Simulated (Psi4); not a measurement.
# AlPNH4OF (SMILES [NH2][Al]([F])[PH]O): B2PLYP/def2-SVP (density fitting for correlation)

What is the vertical ionisation energy of AlPNH4OF at B2PLYP/def2-SVP (density fitting for correlation)? 

The results are computed with Psi4 1.11.

2 further runs of the same task are left out: 2 set aside as unsound or not needed.

## (1) The structure to begin with

The species is AlPNH4OF (9 atoms), meant as a singlet with charge 0. As SMILES, `[NH2][Al]([F])[PH]O`. Geometry: relaxed at PBE0-D4/def2-TZVP. This is one conformer, not always the lowest.

Bond lengths: N1–Al2 1.755 Å, Al2–F3 1.652 Å, Al2–P4 2.334 Å, P4–O5 1.677 Å, N1–H6 1.007 Å, N1–H7 1.006 Å, P4–H8 1.430 Å, O5–H9 0.960 Å. Angles: N1–Al2–F3 119.8°, N1–Al2–P4 121.0°, F3–Al2–P4 119.0°, Al2–P4–O5 96.2°, Al2–N1–H6 122.5°, Al2–N1–H7 126.3°, Al2–P4–H8 92.8°, O5–P4–H8 100.3°, P4–O5–H9 109.0°, H6–N1–H7 111.1°.

## (2) The energy at B2PLYP/def2-SVP (density fitting for correlation)

File run_ase.py:

```python
import numpy as np
from ase.calculators.psi4 import Psi4
from ase import Atoms

atoms = Atoms(['N', 'Al', 'F', 'P', 'O', 'H', 'H', 'H', 'H'], positions=[
    [1.489200, 1.004600, -0.185800],
    [0.882400, -0.572900, 0.285200],
    [1.905300, -1.677400, 0.966000],
    [-1.322700, -1.196100, -0.158400],
    [-1.889900, 0.351100, -0.471500],
    [0.893900, 1.722700, -0.565900],
    [2.431700, 1.338900, -0.072400],
    [-1.643200, -1.310200, 1.230300],
    [-2.658100, 0.293000, -1.044600],
])
calc = Psi4(atoms=atoms, method='b2plyp', basis='def2-SVP', memory='1600MB', num_threads=1, charge=0, multiplicity=1, label='calc')
calc.psi4.set_options({'puream': True, 'e_convergence': 1e-09, 'd_convergence': 1e-08, 'scf_type': 'pk', 'dft_radial_points': 99, 'dft_spherical_points': 590, 'num_frozen_docc': 13})
atoms.calc = calc

print(f'energy: {atoms.get_potential_energy():.6f} eV')
```

The run is started by

```
python run_ase.py
```

calc.dat:

```text
[...]
  Running in c1 symmetry.
[...]
  Nuclear repulsion =  276.151258003395128
[...]
  Multiplicity = 1
[...]
  Nalpha       = 28
  Nbeta        = 28
[...]
    Number of basis functions: 98
[...]
   @RKS iter   1:  -814.77511735080259   -7.17044e-01   8.82432e-03 DIIS/ADIIS
[...]
   @RKS iter  12:  -815.08091658828198   -4.43379e-12   3.14307e-09 DIIS
[...]
    Orbital Energies [Eh]
    ---------------------
    Doubly Occupied:
       1A    -78.268431     2A    -57.053475     3A    -25.305473
       4A    -19.735921     5A    -14.813985     6A     -6.953402
       7A     -5.009828     8A     -5.006585     9A     -5.004544
      10A     -4.455388    11A     -2.914681    12A     -2.912119
      13A     -2.909950    14A     -1.270119    15A     -1.140349
      16A     -0.932369    17A     -0.708610    18A     -0.555322
      19A     -0.546381    20A     -0.540297    21A     -0.489689
      22A     -0.484760    23A     -0.475578    24A     -0.472597
      25A     -0.440332    26A     -0.342829    27A     -0.322603
      28A     -0.282793
[...]
  @RKS Final Energy:  -815.08091658828198
   => Energetics <=
    Nuclear Repulsion Energy =            276.1512580033951281
    One-Electron Energy =               -1679.9730602027277655
    Two-Electron Energy =                 621.9634121567116836
    DFT Exchange-Correlation Energy =     -33.2225265456611538
    Empirical Dispersion Energy =           0.0000000000000000
    VV10 Nonlocal Energy =                  0.0000000000000000
    Total Energy =                       -815.0809165882819798
[...]
 Multipole Moments:
 ------------------------------------------------------------------------------------
     Multipole            Electronic (a.u.)      Nuclear  (a.u.)        Total (a.u.)
 ------------------------------------------------------------------------------------
 L = 1.  Multiply by 2.5417464519 to convert [e a0] to [Debye]
 Dipole X            :          2.0459146           -2.4019854           -0.3560708
 Dipole Y            :         -5.0200705            5.6718020            0.6517315
 Dipole Z            :          1.1495378           -1.5473407           -0.3978029
 Magnitude           :                                                    0.8424889
[...]
```

Standard output:

```text
energy: -22185.888465 eV
```

Wall time 12 s (1 thread of Intel Xeon 6975P-C (Granite Rapids), shared host); peak memory 0.75 GiB.

## (3) The doublet cation

File calc.inp:

```
memory 1600 MB

molecule mol {
  1 2
  N      1.489200     1.004600    -0.185800
  Al     0.882400    -0.572900     0.285200
  F      1.905300    -1.677400     0.966000
  P     -1.322700    -1.196100    -0.158400
  O     -1.889900     0.351100    -0.471500
  H      0.893900     1.722700    -0.565900
  H      2.431700     1.338900    -0.072400
  H     -1.643200    -1.310200     1.230300
  H     -2.658100     0.293000    -1.044600
  units angstrom
  symmetry c1
  no_reorient
  no_com
}

set {
  reference            uks
  puream               true
  e_convergence        1e-09
  d_convergence        1e-08
  scf_type             pk
  dft_radial_points    99
  dft_spherical_points 590
  num_frozen_docc      13
  maxiter              100
}

e_tot, wfn = energy("b2plyp/def2-SVP", return_wfn=True)
print_variables()
```

The run is started by

```
psi4 calc.inp calc.out -n 1
```

calc.out:

```text
[...]
  Running in c1 symmetry.
[...]
  Nuclear repulsion =  276.151258003395128
[...]
  Multiplicity = 2
[...]
  Nalpha       = 28
  Nbeta        = 27
[...]
    Number of basis functions: 98
[...]
   @UKS iter   1:  -814.43729808742910   -3.79225e-01   8.72769e-03 ADIIS/DIIS
[...]
   @UKS iter  18:  -814.75760646715435   -7.61702e-12   5.29255e-09 DIIS
[...]
   @S^2 Observed:                7.576899837E-01
[...]
    Orbital Energies [Eh]
    ---------------------
    Alpha Occupied:
       1A    -78.583296     2A    -57.281124     3A    -25.481695
       4A    -19.999691     5A    -14.992935     6A     -7.266791
       7A     -5.327641     8A     -5.319896     9A     -5.316669
      10A     -4.680230    11A     -3.139086    12A     -3.137899
      13A     -3.134608    14A     -1.443310    15A     -1.400015
      16A     -1.105120    17A     -0.991538    18A     -0.818557
      19A     -0.743977    20A     -0.730575    21A     -0.716863
      22A     -0.693382    23A     -0.663032    24A     -0.654389
      25A     -0.645316    26A     -0.605698    27A     -0.588052
      28A     -0.496275
    Alpha Virtual:
[...]
  @UKS Final Energy:  -814.75760646715435
   => Energetics <=
    Nuclear Repulsion Energy =            276.1512580033951281
    One-Electron Energy =               -1667.0156965041155672
    Two-Electron Energy =                 609.1646415099153273
    DFT Exchange-Correlation Energy =     -33.0578094763491563
    Empirical Dispersion Energy =           0.0000000000000000
    VV10 Nonlocal Energy =                  0.0000000000000000
    Total Energy =                       -814.7576064671543463
[...]
 Multipole Moments:
 ------------------------------------------------------------------------------------
     Multipole            Electronic (a.u.)      Nuclear  (a.u.)        Total (a.u.)
 ------------------------------------------------------------------------------------
 L = 1.  Multiply by 2.5417464519 to convert [e a0] to [Debye]
 Dipole X            :         -7.9694251            5.8730798           -2.0963453
 Dipole Y            :         53.0724941          -54.0469231           -0.9744289
 Dipole Z            :         -9.1156313            8.5045235           -0.6111079
 Magnitude           :                                                    2.3911562
[...]
```

Run time: 24 s. Hardware: 1 thread of Intel Xeon 6975P-C (Granite Rapids), shared host; peak memory 0.74 GiB.

## (4) What came out

Level: B2PLYP/def2-SVP (density fitting for correlation), 13 core orbitals frozen.

| quantity | value |
| --- | --- |
| singlet AlPNH4OF: total energy | -815.31637 Eh |
| singlet AlPNH4OF: HOMO energy (SCF part's orbitals) | -7.70 eV |
| singlet AlPNH4OF: LUMO energy (SCF part's orbitals) | 0.93 eV |
| singlet AlPNH4OF: HOMO–LUMO gap (SCF part's orbitals) | 8.62 eV |
| doublet cation: total energy | -814.99024 Eh |
| doublet cation: HOMO energy (SCF part's orbitals) (highest over α and β) | -13.32 eV |
| doublet cation: LUMO energy (SCF part's orbitals) (lowest over α and β) | -9.90 eV |
| doublet cation: ⟨S²⟩ | 0.758 |
| vertical ionisation energy (to the doublet cation) | 8.875 eV |

In words: The vertical ionisation energy comes to 8.87 eV (856 kJ/mol). The negative HOMO energy of the first species, 7.70 eV, lies 1.18 eV below that difference.
